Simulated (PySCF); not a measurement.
# C8H8O: NMR shifts and electronic excitations in gas and solvents, part 2 of 2

PySCF 2.14.0. Atoms count from 0. Earlier steps stand in the parts before.

## Step 7: Ultraviolet spectrum: CAM-B3LYP/def2-SVPD

What the job is given:

```
{"job": {"kind": "uv", "xc": "CAM-B3LYP", "basis": "def2-SVPD", "dynamic": true, "nstates": 6, "ntriplets": 0}, "charge": 0, "multiplicity": 1}
C      3.463013     0.300258    -0.606960
C      2.192250    -0.088154    -0.689519
O      1.436543    -0.319167     0.412367
C      0.085072    -0.178534     0.337622
C     -0.677606    -0.932121     1.233915
C     -2.063010    -0.816799     1.225163
C     -2.697507     0.041848     0.325123
C     -1.929178     0.793908    -0.559963
C     -0.537803     0.695275    -0.556954
H      3.928791     0.498506     0.360392
H      4.056669     0.404931    -1.515025
H      1.694074    -0.293500    -1.645134
H     -0.161125    -1.601963     1.923657
H     -2.655275    -1.409313     1.926635
H     -3.786100     0.127196     0.319149
H     -2.413522     1.479590    -1.259450
H      0.061060     1.312106    -1.229834
```

With the program's defaults for keys left out, this is: TDDFT CAM-B3LYP/def2-SVPD, vertical, gas phase, core orbitals frozen in the response.

What it wrote:

```text
coarse grid: 14736 points
cycle   1  E = -384.2423501700  dE =  1.719e+00  |g| = 5.300e-01  |ddm| = 1.585e+01
cycle   2  E = -384.2463038918  dE = -3.954e-03  |g| = 5.603e-01  |ddm| = 3.019e+00
cycle   3  E = -384.3055839397  dE = -5.928e-02  |g| = 6.635e-02  |ddm| = 1.071e+00
cycle   4  E = -384.3063446923  dE = -7.608e-04  |g| = 3.239e-02  |ddm| = 3.050e-01
cycle   5  E = -384.3065905007  dE = -2.458e-04  |g| = 7.427e-03  |ddm| = 1.979e-01
cycle   6  E = -384.3066024686  dE = -1.197e-05  |g| = 2.475e-03  |ddm| = 2.404e-02
cycle   7  E = -384.3066040565  dE = -1.588e-06  |g| = 7.182e-04  |ddm| = 1.006e-02
final grid: 143848 points
cycle   8  E = -384.3902170867  dE = -4.003e-05  |g| = 3.224e-03  |ddm| = 2.255e-01
cycle   9  E = -384.3902179271  dE = -8.404e-07  |g| = 2.931e-03  |ddm| = 2.907e-02
cycle  10  E = -384.3902199127  dE = -1.986e-06  |g| = 5.123e-04  |ddm| = 1.816e-02
cycle  11  E = -384.3902199557  dE = -4.309e-08  |g| = 1.934e-04  |ddm| = 1.295e-03
cycle  12  E = -384.3902199635  dE = -7.772e-09  |g| = 4.424e-05  |ddm| = 8.270e-04
cycle  13  E = -384.3902199640  dE = -4.785e-10  |g| = 1.473e-05  |ddm| = 1.601e-04
converged SCF energy = -384.3902199640

Static polarisability (au): isotropic 100.755, principal 61.711 96.129 144.424

Singlet excitations
state   eV       nm        f      main configurations
  1   5.2014    238.4   0.02097   H->L 0.70, H-1->L+1 0.20
  2   5.7496    215.6   0.30829   H->L+1 0.85, H-1->L 0.10
  3   6.4462    192.3   0.31292   H->L+3 0.39, H-1->L 0.27, H->L+2 0.25
  4   6.5901    188.1   0.14933   H->L+2 0.58, H-1->L 0.12
  5   6.6556    186.3   0.14100   H-1->L+1 0.39, H->L 0.25, H-2->L 0.24
  6   6.8178    181.9   0.16345   H->L+3 0.45, H-1->L 0.27, H-2->L+1 0.13
```

It took 72 s on 1 thread of Arm Neoverse V1, shared host; peak memory 1.2 GiB.

The orbitals next to the gap, with their largest atomic shares:

```tsv
orbital	eV	atoms
HOMO−3	-11.20	O2 14 %, C7 10 %, C3 10 %
HOMO−2	-9.04	C0 24 %, C1 22 %, O2 11 %
HOMO−1	-8.74	C8 21 %, C5 20 %, C4 20 %
HOMO	-7.75	O2 20 %, C0 14 %, C6 14 %
LUMO	0.62	C7 19 %, C4 19 %, C5 18 %
LUMO+1	0.79	C3 17 %, C6 17 %, C5 10 %
LUMO+2	1.51	C1 15 %, C0 10 %, H11 9 %
```

With each of the 6 states as a Gaussian band of 0.4 eV half-width at 1/e, the curve within the window shown has maxima at 213 nm (ε 14,000), 188 nm (ε 28,000) L/(mol cm). Beyond the last state computed it falls off for lack of states. The curve at chosen wavelengths:

```
 nm  ε (L/mol/cm)
174          7090
178         14137
182         21775
185         25973
189         27632
193         24838
197         19876
201         15596
204         13821
208         13233
212         13483
216         13242
220         11924
223         10343
227          7913
231          5633
235          3820
239          2533
242          1857
246          1234
250           825
254           549
258           359
261           257
265           160
269            96
```

Ground-state properties from the same run:

```tsv
property	computed
dipole moment (D)	1.02
polarisability (Å³)	14.93
HOMO–LUMO gap (eV)	8.37
−ε(HOMO) (eV)	7.75
C6 with itself (au)	3658
```

## Step 8: Ultraviolet spectrum: CAM-B3LYP/def2-SVPD in acetone

The job, as its differences from that of step 7:

```diff
@@ -1,2 +1,2 @@
-{"job": {"kind": "uv", "xc": "CAM-B3LYP", "basis": "def2-SVPD", "dynamic": true, "nstates": 6, "ntriplets": 0}, "charge": 0, "multiplicity": 1}
+{"job": {"kind": "uv", "xc": "CAM-B3LYP", "basis": "def2-SVPD", "solvent": "acetone", "nstates": 6, "ntriplets": 0}, "charge": 0, "multiplicity": 1}
 C      3.463013     0.300258    -0.606960
```

Method: TDDFT CAM-B3LYP/def2-SVPD, vertical, IEF-PCM acetone (non-equilibrium linear response), core orbitals frozen in the response.

What it wrote:

```text
coarse grid: 14736 points
cycle   1  E = -384.2513845095  dE =  1.711e+00  |g| = 5.182e-01  |ddm| = 1.594e+01
cycle   2  E = -384.2592014796  dE = -7.817e-03  |g| = 5.311e-01  |ddm| = 2.629e+00
cycle   3  E = -384.3118612179  dE = -5.266e-02  |g| = 6.222e-02  |ddm| = 9.653e-01
cycle   4  E = -384.3125013231  dE = -6.401e-04  |g| = 3.143e-02  |ddm| = 2.750e-01
cycle   5  E = -384.3127166887  dE = -2.154e-04  |g| = 8.664e-03  |ddm| = 1.562e-01
cycle   6  E = -384.3127332648  dE = -1.658e-05  |g| = 2.036e-03  |ddm| = 2.769e-02
cycle   7  E = -384.3127344410  dE = -1.176e-06  |g| = 6.266e-04  |ddm| = 1.071e-02
final grid: 143848 points
cycle   8  E = -384.3962903173  dE = -4.050e-05  |g| = 3.155e-03  |ddm| = 2.217e-01
cycle   9  E = -384.3962911518  dE = -8.344e-07  |g| = 2.880e-03  |ddm| = 2.701e-02
cycle  10  E = -384.3962929573  dE = -1.806e-06  |g| = 5.889e-04  |ddm| = 1.513e-02
cycle  11  E = -384.3962930188  dE = -6.150e-08  |g| = 1.612e-04  |ddm| = 1.566e-03
cycle  12  E = -384.3962930250  dE = -6.195e-09  |g| = 2.875e-05  |ddm| = 8.879e-04
cycle  13  E = -384.3962930252  dE = -2.156e-10  |g| = 1.125e-05  |ddm| = 1.202e-04
converged SCF energy = -384.3962930252

Static polarisability (au): isotropic 136.690, principal 85.045 136.214 188.812

Singlet excitations
state   eV       nm        f      main configurations
  1   5.2151    237.7   0.02931   H->L 0.70, H-1->L+1 0.19
  2   5.7027    217.4   0.42318   H->L+1 0.87
  3   6.3948    193.9   0.45488   H->L+2 0.44, H-1->L 0.41
  4   6.5851    188.3   0.22991   H-1->L+1 0.23, H->L+2 0.21, H->L 0.13
  5   6.6500    186.4   0.21630   H-1->L+1 0.29, H->L+2 0.20, H->L 0.13
  6   6.8398    181.3   0.08071   H->L+3 0.61, H-1->L 0.19
```

It took 56 s on 1 thread of Arm Neoverse V1, shared host; peak memory 1.3 GiB.

This run: HOMO -7.78 eV, LUMO 0.64 eV; lowest singlet 5.22 eV.

## Step 9: TDDFT and polarisability: CAM-B3LYP/def2-SVPD in chloroform

The job, as its differences from that of step 8:

```diff
@@ -1,2 +1,2 @@
-{"job": {"kind": "uv", "xc": "CAM-B3LYP", "basis": "def2-SVPD", "solvent": "acetone", "nstates": 6, "ntriplets": 0}, "charge": 0, "multiplicity": 1}
+{"job": {"kind": "uv", "xc": "CAM-B3LYP", "basis": "def2-SVPD", "solvent": "chloroform", "nstates": 6, "ntriplets": 0}, "charge": 0, "multiplicity": 1}
 C      3.463013     0.300258    -0.606960
```

Method: TDDFT CAM-B3LYP/def2-SVPD, vertical, IEF-PCM chloroform (non-equilibrium linear response), core orbitals frozen in the response.

What it wrote:

```text
coarse grid: 14736 points
cycle   1  E = -384.2490979382  dE =  1.713e+00  |g| = 5.209e-01  |ddm| = 1.592e+01
cycle   2  E = -384.2560952526  dE = -6.997e-03  |g| = 5.375e-01  |ddm| = 2.701e+00
cycle   3  E = -384.3101812171  dE = -5.409e-02  |g| = 6.283e-02  |ddm| = 9.843e-01
cycle   4  E = -384.3108409593  dE = -6.597e-04  |g| = 3.131e-02  |ddm| = 2.791e-01
cycle   5  E = -384.3110567531  dE = -2.158e-04  |g| = 8.506e-03  |ddm| = 1.652e-01
cycle   6  E = -384.3110725497  dE = -1.580e-05  |g| = 2.174e-03  |ddm| = 2.593e-02
cycle   7  E = -384.3110738406  dE = -1.291e-06  |g| = 6.495e-04  |ddm| = 1.058e-02
final grid: 143848 points
cycle   8  E = -384.3946460041  dE = -4.037e-05  |g| = 3.160e-03  |ddm| = 2.227e-01
cycle   9  E = -384.3946468361  dE = -8.320e-07  |g| = 2.882e-03  |ddm| = 2.729e-02
cycle  10  E = -384.3946486661  dE = -1.830e-06  |g| = 5.769e-04  |ddm| = 1.582e-02
cycle  11  E = -384.3946487243  dE = -5.825e-08  |g| = 1.685e-04  |ddm| = 1.488e-03
cycle  12  E = -384.3946487309  dE = -6.562e-09  |g| = 3.281e-05  |ddm| = 8.799e-04
cycle  13  E = -384.3946487312  dE = -2.758e-10  |g| = 1.209e-05  |ddm| = 1.316e-04
converged SCF energy = -384.3946487312

Static polarisability (au): isotropic 126.337, principal 76.930 124.275 177.805

Singlet excitations
state   eV       nm        f      main configurations
  1   5.2039    238.3   0.03212   H->L 0.71, H-1->L+1 0.18
  2   5.6815    218.2   0.45070   H->L+1 0.88
  3   6.3732    194.5   0.46342   H-1->L 0.42, H->L+2 0.40, H->L+3 0.08
  4   6.5719    188.7   0.24485   H-1->L+1 0.27, H->L+2 0.23, H->L 0.14
  5   6.6278    187.1   0.22013   H-1->L+1 0.27, H->L+2 0.24, H->L 0.12
  6   6.8109    182.0   0.08783   H->L+3 0.64, H-1->L 0.20
```

It took 57 s on 1 thread of Arm Neoverse V1, shared host; peak memory 1.3 GiB.

In short: HOMO -7.75 eV, LUMO 0.65 eV; lowest singlet 5.20 eV.

## Step 10: Run by run: NMR shifts

Shifts (ppm) of some atoms, chosen among heavy atoms and hydrogens apart, means over like atoms, with basis size and wall time:

```tsv
run	C3	C1	C5	C6	H13	H14	O2	functions	time
PBE0/pcSseg-1 in acetone	163.4	156.5	137.0	129.3	7.66	7.38	194.1	193	29 s
PBE0/pcSseg-1 in chloroform	163.2	155.8	136.5	128.8	7.59	7.31	193.3	193	31 s
WP04/pcSseg-1 in chloroform	164.3	155.4	135.7	128.9	7.24	7.01	184.5	193	28 s
wB97X-D/pcSseg-1 in chloroform	164.7	157.0	137.9	129.9	7.61	7.33	180.1	193	36 s
```

## Step 11: Comparing the runs: electronic excitations

Excitations and ground-state properties, with basis size and wall time:

```tsv
run	lowest singlet (eV)	brightest (eV)	f	gap (eV)	α (Å³)	μ (D)	functions	time
CAM-B3LYP/def2-SVPD	5.20	6.45	0.313	8.37	14.93	1.02	247	72 s
CAM-B3LYP/def2-SVPD in acetone	5.22	6.39	0.455	8.42	20.26	1.48	247	56 s
CAM-B3LYP/def2-SVPD in chloroform	5.20	6.37	0.463	8.40	18.72	1.33	247	57 s
```

The continuum's effect on the ground state:

```tsv
solvent	ε	polarisation energy (Eh)	μ (D)
chloroform	4.71	-0.0049	1.33
acetone	20.49	-0.0069	1.48
```

## Step 12: Outcome

This closing draws on all 2 parts.

| quantity | value |
| --- | --- |
| point group | C1 |
| rotational constants (main isotopes) | 4.95, 0.99, 0.84 GHz |
| 13C shifts against TMS (PBE0/pcSseg-1, acetone, means over atoms taken as alike) | 163.4, 156.5, 137.0, 129.3, 122.1, 101.9 ppm |
| 1H shifts against TMS (PBE0/pcSseg-1, acetone, means over atoms taken as alike) | 7.66, 7.38, 7.19, 6.64, 5.21, 4.92 ppm |
| 17O shifts against H2O (PBE0/pcSseg-1, acetone) | 194.1 ppm |
| measured, and computed on the same scale | H11 δ 6.64, 6.64; H10 δ 4.40, 4.92; H9 δ 4.74, 5.21 ppm |
| lowest singlet (CAM-B3LYP/def2-SVPD) | 5.20 eV (238 nm), f = 0.021 |
| brightest single state of those computed | state 3, 6.45 eV, f = 0.313 |
| range of the shift of O2 (PBE0/pcSseg-1 runs) | 193.3 to 194.1 ppm |
| range of the lowest singlet | 5.20 to 5.22 eV |

**Reading.** The optimisation took 7 steps and gained 0.190 eV; among the close pairs (by a distance rule), O2–C3 changed most, from 1.314 to 1.361 Å. No frequency check was run at this level, so the end point may be a saddle. 3 measured 1H shifts can be compared: mean absolute error 0.33 ppm, mean signed error +0.33 ppm. Vibration and temperature are missing from the calculation, and it holds one conformer, so part of the miss against the measured shifts is not the functional's. NICS(1)zz of -28 ppm above the planar ring from C3 marks a diatropic (aromatic) ring current. The first singlet state (HOMO→LUMO 0.70, HOMO−1→LUMO+1 0.20) lies at 5.20 eV and is weak; of the 6 states computed, the strongest absorption comes from state 3 at 6.45 eV (the last state computed is bright too, and its partners may lie past the list). At one level, PBE0/pcSseg-1: Across the 2 runs the shift of O2 moves most, between 193.3 (PBE0/pcSseg-1 in chloroform) and 194.1 ppm (PBE0/pcSseg-1 in acetone). The lowest singlet runs from 5.20 eV (CAM-B3LYP/def2-SVPD) to 5.22 eV (CAM-B3LYP/def2-SVPD in acetone), while the orbital gap spans 8.37 to 8.42 eV. The lowest state need not be the same one in every run. The continuum holds electrostatics alone: no hydrogen bonds to the solvent, and the gas-phase geometry is kept.
